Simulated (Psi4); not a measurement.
# AuBr (bromogold): M06-L/def2-SVP (core potential, sweep point 6)

What is the vertical ionisation energy of AuBr (bromogold) at M06-L/def2-SVP (core potential, sweep point 6)? 

The results are computed with Psi4 1.11.

4 further runs of the same task are left out: 4 set aside as unsound or not needed.

**1. The structure to begin with**

AuBr has 2 atoms, charge 0, and is taken as a singlet. SMILES: `[Br][Au]`. The shape is that of a PBE0-D4/def2-TZVP optimisation.

Bond lengths: Br1–Au2 2.350 Å.

**2. The energy at M06-L/def2-SVP (core potential, sweep point 6)**

File aubr.inp:

```
memory 1600 MB

molecule geom {
  0 1
  Br     1.015100    -0.384900     0.506300
  Au    -0.985700     0.324700    -0.502200
  symmetry c1
}

set basis def2-SVP
set puream true
set scf_type pk
set dft_radial_points 99
set dft_spherical_points 590

E, wfn = energy("m06-l", return_wfn=True)
```

Started as:

```
$ psi4 -i aubr.inp -o aubr.out -n 1
```

aubr.out:

```text
[...]
    !!!  WARNING: ECP capability is in beta. Please check occupations closely.  !!!
[...]
  Running in c1 symmetry.
[...]
  Nuclear repulsion =  149.728201059582119
[...]
  Multiplicity = 1
[...]
  Nalpha       = 27
  Nbeta        = 27
[...]
    Number of basis functions: 64
[...]
   @RKS iter   1: -2709.18438280507189   -1.40260e+00   2.27270e-02 DIIS/ADIIS
[...]
   @RKS iter  10: -2709.58443310725261   -3.87172e-09   3.25830e-07 DIIS
[...]
    Orbital Energies [Eh]
    ---------------------
    Doubly Occupied:
       1A   -482.057932     2A    -62.336393     3A    -56.060745
       4A    -56.056755     5A    -56.056755     6A     -8.679272
       7A     -6.457600     8A     -6.442733     9A     -6.442733
      10A     -4.086653    11A     -2.528217    12A     -2.524609
      13A     -2.524609    14A     -2.513455    15A     -2.513452
      16A     -2.301052    17A     -2.284123    18A     -2.284123
      19A     -0.707035    20A     -0.367276    21A     -0.323325
      22A     -0.323325    23A     -0.287543    24A     -0.287543
      25A     -0.261520    26A     -0.238653    27A     -0.238653
[...]
  @RKS Final Energy: -2709.58443310725261
   => Energetics <=
    Nuclear Repulsion Energy =            149.7282010595821191
    One-Electron Energy =               -4120.3624886130128289
    Two-Electron Energy =                1365.2972170896746320
    DFT Exchange-Correlation Energy =    -104.2473626434967144
    Empirical Dispersion Energy =           0.0000000000000000
    VV10 Nonlocal Energy =                  0.0000000000000000
    Total Energy =                      -2709.5844331072526074
[...]
 Multipole Moments:
 ------------------------------------------------------------------------------------
     Multipole            Electronic (a.u.)      Nuclear  (a.u.)        Total (a.u.)
 ------------------------------------------------------------------------------------
 L = 1.  Multiply by 2.5417464519 to convert [e a0] to [Debye]
 Dipole X            :         -0.0000017           -0.0000000           -0.0000017
 Dipole Y            :         -0.0000000            0.0000000           -0.0000000
 Dipole Z            :        -88.1337580           86.8423874           -1.2913705
 Magnitude           :                                                    1.2913705
[...]
```

It took 4.2 s on 1 thread of Intel Xeon 6975P-C (Granite Rapids), shared host; peak memory 0.64 GiB.

**3. The doublet cation**

File aubr.in:

```
memory 1600 mb

molecule m {
  1 2
  Br     1.015100    -0.384900     0.506300
  Au    -0.985700     0.324700    -0.502200
  units angstrom
  symmetry c1
}

set basis def2-SVP
set reference uks
set puream true
set scf_type pk
set dft_radial_points 99
set dft_spherical_points 590
set maxiter 150

energy('m06-l')
print_variables()
```

Started as:

```
$ psi4 -i aubr.in -o aubr.out -n 1
```

aubr.out:

```text
[...]
    !!!  WARNING: ECP capability is in beta. Please check occupations closely.  !!!
[...]
  Running in c1 symmetry.
[...]
  Nuclear repulsion =  149.728201059582119
[...]
  Multiplicity = 2
[...]
  Nalpha       = 27
  Nbeta        = 26
[...]
    Number of basis functions: 64
[...]
   @UKS iter   1: -2708.72646119891806   -9.44679e-01   2.31129e-02 DIIS/ADIIS
[...]
   @UKS iter  11: -2709.22525506079819   -1.90616e-08   5.57225e-07 DIIS
[...]
   @S^2 Observed:                7.543783424E-01
[...]
    Orbital Energies [Eh]
    ---------------------
    Alpha Occupied:
       1A   -482.372883     2A    -62.649698     3A    -56.375421
       4A    -56.372314     5A    -56.368989     6A     -8.991839
       7A     -6.768896     8A     -6.762701     9A     -6.750152
      10A     -4.350678    11A     -2.842417    12A     -2.841937
      13A     -2.832599    14A     -2.827909    15A     -2.825893
      16A     -2.567902    17A     -2.554314    18A     -2.540418
      19A     -1.017067    20A     -0.641413    21A     -0.610306
      22A     -0.585678    23A     -0.544732    24A     -0.544088
      25A     -0.539997    26A     -0.515286    27A     -0.511049
    Alpha Virtual:
[...]
  @UKS Final Energy: -2709.22525506079819
   => Energetics <=
    Nuclear Repulsion Energy =            149.7282010595821191
    One-Electron Energy =               -4104.7111804395144645
    Two-Electron Energy =                1349.7159985527277968
    DFT Exchange-Correlation Energy =    -103.9582742335938406
    Empirical Dispersion Energy =           0.0000000000000000
    VV10 Nonlocal Energy =                  0.0000000000000000
    Total Energy =                      -2709.2252550607981902
[...]
 Multipole Moments:
 ------------------------------------------------------------------------------------
     Multipole            Electronic (a.u.)      Nuclear  (a.u.)        Total (a.u.)
 ------------------------------------------------------------------------------------
 L = 1.  Multiply by 2.5417464519 to convert [e a0] to [Debye]
 Dipole X            :          0.0000080           -0.0000000            0.0000080
 Dipole Y            :          0.0000001            0.0000000            0.0000001
 Dipole Z            :        -86.9767791           86.8423874           -0.1343917
 Magnitude           :                                                    0.1343917
[...]
```

Wall time 5.4 s (1 thread of Intel Xeon 6975P-C (Granite Rapids), shared host); peak memory 0.64 GiB.

**4. Results**

At M06-L/def2-SVP (core potential, sweep point 6):

```
                                          quantity           value
                        singlet AuBr: total energy  -2709.58443 Eh
                       singlet AuBr: dipole moment          3.28 D
                         singlet AuBr: HOMO energy        -6.49 eV
                         singlet AuBr: LUMO energy        -3.96 eV
                       singlet AuBr: HOMO–LUMO gap         2.53 eV
                      doublet cation: total energy  -2709.22526 Eh
doublet cation: HOMO energy (highest over α and β)       -13.56 eV
 doublet cation: LUMO energy (lowest over α and β)       -13.17 eV
                              doublet cation: ⟨S²⟩           0.754
vertical ionisation energy (to the doublet cation)        9.774 eV
```

What this shows: The vertical ionisation energy comes to 9.77 eV (225 kcal/mol). −ε(HOMO) before ionisation, 6.49 eV, is 3.28 eV below this ionisation energy.
